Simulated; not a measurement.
# Ba4Si: from a guess to a relaxed structure, part 3 of 3

The task: take a trial cell of Ba4Si to zero force and stress.

DFT PBE, scalar-relativistic, plane waves, PAW. The steps go on from the part before.

## 5. Changing settings: mp_grid.grid [4, 4, 4], dispersion d3bjatm

The input, input.yaml:

```yaml
crystal:
  lattice:
    - [-3.9635102267, 3.9635102267, 3.9635102267]
    - [3.9635102267, -3.9635102267, 3.9635102267]
    - [3.9635102267, 3.9635102267, -3.9635102267]
  atoms:
    - { symbol: Ba, position: [0.4989202443, 0.4989202443, 0.4989202443] }
    - { symbol: Ba, position: [0.5010797557, 0.0, 0.0] }
    - { symbol: Ba, position: [0.0, 0.0, 0.5010797557] }
    - { symbol: Ba, position: [0.0, 0.5010797557, 0.0] }
    - { symbol: Si, position: [0.0, 0.0, 0.0] }
basis:
  ecutwfc: 420
kpoints:
  mp_grid: { grid: [4, 4, 4] }
hamiltonian:
  xc: pbe
  dispersion: d3bjatm
scf:
  occupations: { method: gaussian, width: 0.1 }
output:
  forces: true
  eigenvalues: true
  stress: true
```

Started as:

```sh
> dft run input.yaml --threads 1 --pin off --max-ram 2048MiB --backend cpu --events-out ev --progress --plain --runs-dir out
```

Log (excerpt; [...] marks lines left out):

```text
Warning: RAYON_NUM_THREADS=1 ignored (pool sized by the plan → 1); use --threads N
[...]
Pseudopotentials: kind: paw
Pseudopotential: Ba, paw, valence charge 10, recommended cutoff 420 eV (normal), Ba.paw
Pseudopotential: Si, paw, valence charge 4, recommended cutoff 420 eV (normal), Si.paw
Functional definition: PBE
[...]
Crystal: 5 atoms, lattice volume = 249.058 Å³
[...]
  atom   2  Ba     0.00038853    -0.00038853    -0.00038853
  atom   3  Ba    -0.00038853    -0.00038853     0.00038853
  atom   4  Ba    -0.00038853     0.00038853    -0.00038853
  atom   5  Si     0.00000000    -0.00000000     0.00000000
[...]
--- Stress (GPa, compression-positive) ---
       -0.779769       0.000000       0.000000
        0.000000      -0.779769      -0.000000
       -0.000000      -0.000000      -0.779769
  P = ⅓ Tr σ = -0.7798 GPa (-7.798 kbar)
--- Band table (eV; the first three rows and the last of 8) ---
[... band rows left out ...]
[...]
```

It took 3.4 s on 1 thread of Intel Xeon Platinum 8488C (Sapphire Rapids), shared host; peak memory 0.44 GiB.

| run | ending | energy change | pressure (GPa) | gap (eV) | force (eV/Å) | cycles | time |
| --- | --- | --- | --- | --- | --- | --- | --- |
| step 4 | converged | 0 | 0.0 | 0.00 | 0.00 | - | 96 s |
| variant | converged | -221.0 meV/atom (offset of the dispersion model) | -0.8 | 0.00 | 0.00 | 7 | 3.4 s |

Changing the k-point mesh and dispersion term moves the energy by -221.0 meV/atom, and the pressure goes from 0.0 to -0.8 GPa.

## 6. Results

What follows sums up all 3 parts. Changes of volume or cell count from the first structure of part 1.

```
                              quantity                                                                      value
symmetry at the end (tolerance 0.05 Å)                                                space group Im-3m (No. 229)
                     conventional cell  a = 7.927 Å, b = 7.927 Å, c = 7.927 Å, α = 90.00°, β = 90.00°, γ = 90.00°
                                volume                                                              49.81 Å³/atom
              energy over the elements                                                              -0.03 eV/atom
                       gap on the mesh                                                               none (metal)
```

**Reading.** The symmetry goes from space group I-43m (No. 217) to space group Im-3m (No. 229) (read at 0.05 Å; 0.001 Å gives I-43m (No. 217)), and the volume per atom grows by 21.2 % from the first guess. The formation energy of this structure is too near zero to say whether it is bound against the elements. No finished test with a distortion of lower symmetry is shown, so the end may be a saddle point.
